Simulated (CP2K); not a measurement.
**C3H7ClSi (SMILES C/C=C\[SiH2]Cl) at PM3**

Aim: the energy change on altering one bond length of C3H7ClSi at PM3, from 2 runs. 

Program for the calculation: CP2K 2026.2.

2 further runs of the same task are left out: 2 set aside as unsound or not needed.

### Step 1. The structure to begin with

C3H7ClSi: 12 atoms, total charge 0, spin state singlet. As SMILES, `C/C=C\[SiH2]Cl`. The shape comes from a force field and isn't a relaxed structure. This is one conformer, not always the lowest.

Bond lengths: C1–C2 1.458 Å, C2–C3 1.345 Å, C3–Si4 1.766 Å, Si4–Cl5 2.068 Å, C1–H6 1.160 Å, C1–H7 1.059 Å, C1–H8 1.094 Å, C2–H9 1.131 Å, C3–H10 1.114 Å, Si4–H11 1.558 Å, Si4–H12 1.436 Å. Some angles: C1–C2–C3 127.6°, C2–C3–Si4 134.5°, C3–Si4–Cl5 103.7°, C1–C2–H9 112.4°, C3–C2–H9 119.9°, C2–C1–H6 108.8°, C2–C1–H7 113.2°, C2–C1–H8 112.6°, C2–C3–H10 114.6°, Si4–C3–H10 110.8°.

### Step 2. The energy at PM3

File molecule.xyz:

```xyz
12

C     -0.795000     0.139000     1.510400
C      0.549000     0.308200     0.971600
C      0.969100     0.055200    -0.281100
Si     0.190000    -0.530600    -1.754200
Cl    -0.750400     1.147500    -2.512000
H     -1.187300     1.171300     1.865900
H     -0.831700    -0.520300     2.338500
H     -1.521700    -0.147000     0.744600
H      1.281300     0.684400     1.747700
H      2.059000     0.215400    -0.446000
H     -0.963100    -1.517300    -1.400600
H      1.077800    -1.061100    -2.750800
```

File gas.inp:

```
&GLOBAL
   PROJECT_NAME gas
   RUN_TYPE ENERGY
   PRINT_LEVEL MEDIUM
&END GLOBAL
&FORCE_EVAL
   METHOD Quickstep
   &DFT
      &QS
         METHOD PM3
         EPS_DEFAULT 1.0E-10
         &SE
            &COULOMB
               CUTOFF [angstrom] 50
               RC_RANGE [angstrom] 0
            &END COULOMB
            &EXCHANGE
               CUTOFF [angstrom] 50
               RC_RANGE [angstrom] 0
            &END EXCHANGE
         &END SE
      &END QS
      &POISSON
         PERIODIC NONE
         POISSON_SOLVER ANALYTIC
      &END POISSON
      &SCF
         SCF_GUESS ATOMIC
         EPS_SCF 1.0E-07
         MAX_SCF 30
         &OT
            MINIMIZER CG
            PRECONDITIONER FULL_ALL
         &END OT
         &OUTER_SCF
            EPS_SCF 1.0E-07
            MAX_SCF 8
         &END OUTER_SCF
      &END SCF
      &PRINT
         &MOMENTS
            PERIODIC F
            REFERENCE COM
            MAX_MOMENT 1
         &END MOMENTS
         &MO_CUBES
            NLUMO 1
            NHOMO -1
            WRITE_CUBE F
         &END MO_CUBES
         &HIRSHFELD OFF
         &END HIRSHFELD
      &END PRINT
   &END DFT
   &SUBSYS
      &CELL
         ABC 19.6 18.7 21.1
         PERIODIC NONE
      &END CELL
      &TOPOLOGY
         COORD_FILE_NAME molecule.xyz
         COORD_FILE_FORMAT XYZ
         &CENTER_COORDINATES
         &END CENTER_COORDINATES
      &END TOPOLOGY
   &END SUBSYS
&END FORCE_EVAL
```

On the command line:

```console
$ OMP_NUM_THREADS=1 cp2k.psmp -i gas.inp > gas.out 2>&1
```

Log:

```text
CP2K| version string:                                       CP2K version 2026.2
[...]
 GLOBAL| Method name                                                        CP2K
[...]
 GLOBAL| Run type                                                         ENERGY
[...]
                             - Atoms:                                         12
[...]
                             - Spherical basis functions:                     27
[...]
 Number of electrons:                                                         30
[...]
     1 OT CG       0.15E+00    0.0     0.26997183       -25.9735876697 -2.60E+01
[...]
     9 OT CG       0.40E+00    0.0     0.00000003       -31.3546420472 -1.29E-12
  *** SCF run converged in     9 steps ***
  Core-core repulsion energy [eV]:                           1925.94749064407642
  Core Hamiltonian energy [eV]:                             -1261.74537498213294
  Two-electron integral energy [eV]:                        -3034.81063218824829
  Electronic energy [eV]:                                   -2779.15069107625732
  Total energy [eV]:                                         -853.20320043218078
  Atomic reference energy [eV]:                               852.19048838792946
  Heat of formation [kcal/mol]:                               -23.35369638670769
[...]
 SE_DIPOLE| Moment [Debye]         -1.09940441       1.77544864      -1.61297994
 SE_DIPOLE| Derivative [a.u.]       0.00000000       0.00000000       0.00000000
 *** WARNING in qs_scf_post_se.F:140 :: Printing of MO cube files not ***
 *** implemented for Semi-Empirical method.                           ***
 ENERGY| Total FORCE_EVAL ( QS ) energy [hartree]            -31.354642047233128
[...]
```

Wall time 1.5 s (1 thread of Intel Xeon 6975P-C (Granite Rapids), shared host); peak memory 0.19 GiB.

### Step 3. The distorted shape

File molecule.xyz:

```xyz
12

C     -0.327560     0.490465     2.394222
C      1.016440     0.659665     1.855422
C      1.436540     0.406665     0.602722
Si     0.190000    -0.530600    -1.754200
Cl    -0.750400     1.147500    -2.512000
H     -0.719860     1.522765     2.749722
H     -0.364260    -0.168835     3.222322
H     -1.054260     0.204465     1.628422
H      1.748740     1.035865     2.631522
H      2.526440     0.566865     0.437822
H     -0.963100    -1.517300    -1.400600
H      1.077800    -1.061100    -2.750800
```

File gas.inp:

```
&GLOBAL
    PROJECT_NAME gas
    RUN_TYPE ENERGY
    PRINT_LEVEL MEDIUM
&END

&FORCE_EVAL
    METHOD QUICKSTEP
    &DFT
        CHARGE 0
        MULTIPLICITY 1
        # Quickstep
        &QS
            METHOD PM3
            EPS_DEFAULT 1.0E-10
            &SE
                &COULOMB
                    CUTOFF [angstrom] 50
                    RC_RANGE [angstrom] 0
                &END
                &EXCHANGE
                    CUTOFF [angstrom] 50
                    RC_RANGE [angstrom] 0
                &END
            &END
        &END
        # cluster boundary conditions
        &POISSON
            PERIODIC NONE
            POISSON_SOLVER ANALYTIC
        &END
        &SCF
            SCF_GUESS ATOMIC
            EPS_SCF 1.0E-07
            MAX_SCF 30
            &OT ON
                MINIMIZER CG
                PRECONDITIONER FULL_ALL
            &END
            &OUTER_SCF
                EPS_SCF 1.0E-07
                MAX_SCF 8
            &END
        &END
        # extra output
        &PRINT
            &MOMENTS
                PERIODIC F
                REFERENCE COM
                MAX_MOMENT 1
            &END
            &MO_CUBES
                NLUMO 1
                NHOMO -1
                WRITE_CUBE F
            &END
            &HIRSHFELD OFF
            &END
        &END
    &END
    # atoms, cell and kinds
    &SUBSYS
        &CELL
            ABC [angstrom] 19.6 19 22
            PERIODIC NONE
        &END
        &TOPOLOGY
            COORD_FILE_NAME molecule.xyz
            COORD_FILE_FORMAT XYZ
            &CENTER_COORDINATES
            &END
        &END
    &END
&END
```

On the command line:

```console
$ OMP_NUM_THREADS=1 cp2k.psmp gas.inp > gas.out
```

Log:

```text
CP2K| version string:                                       CP2K version 2026.2
[...]
 GLOBAL| Method name                                                        CP2K
[...]
 GLOBAL| Run type                                                         ENERGY
[...]
                             - Atoms:                                         12
[...]
                             - Spherical basis functions:                     27
[...]
 Number of electrons:                                                         30
[...]
     1 OT CG       0.15E+00    0.0     0.27364544       -25.9173648158 -2.59E+01
[...]
     9 OT CG       0.35E+00    0.0     0.00000003       -31.2363519916 -1.78E-12
  *** SCF run converged in     9 steps ***
  Core-core repulsion energy [eV]:                           1766.20161433758267
  Core Hamiltonian energy [eV]:                             -1254.63748409930349
  Two-electron integral energy [eV]:                        -2723.09698912205204
  Electronic energy [eV]:                                   -2616.18597866032951
  Total energy [eV]:                                         -849.98436432274673
  Atomic reference energy [eV]:                               852.19048838792946
  Heat of formation [kcal/mol]:                                50.87443355902197
[...]
 SE_DIPOLE| Moment [Debye]         -0.82372930       1.97198550      -0.13893193
 SE_DIPOLE| Derivative [a.u.]       0.00000000       0.00000000       0.00000000
 *** WARNING in qs_scf_post_se.F:140 :: Printing of MO cube files not ***
 *** implemented for Semi-Empirical method.                           ***
 ENERGY| Total FORCE_EVAL ( QS ) energy [hartree]            -31.236351991629853
[...]
```

Wall time 1.5 s (1 thread of Intel Xeon 6975P-C (Granite Rapids), shared host); peak memory 0.19 GiB.

### Step 4. Outcome

At PM3:

```
                                                          quantity           value
                                         first shape: total energy    -31.35464 Eh
                                        first shape: dipole moment          2.64 D
                                    first shape: heat of formation  -23.4 kcal/mol
                                     distorted shape: total energy    -31.23635 Eh
                                    distorted shape: dipole moment          2.14 D
                                distorted shape: heat of formation   50.9 kcal/mol
energy change with the C3–Si4 bond stretched from 1.766 to 2.826 Å        3.219 eV
```

**Reading.** One bond (distorted shape) is far stretched, which a spin-restricted single reference describes badly. With the C3–Si4 bond stretched from 1.766 to 2.826 Å the energy rises by 3.22 eV (311 kJ/mol). The first shape isn't relaxed at this level, so the change isn't measured from a minimum. A restricted reference can't describe the breaking bond well at this length.
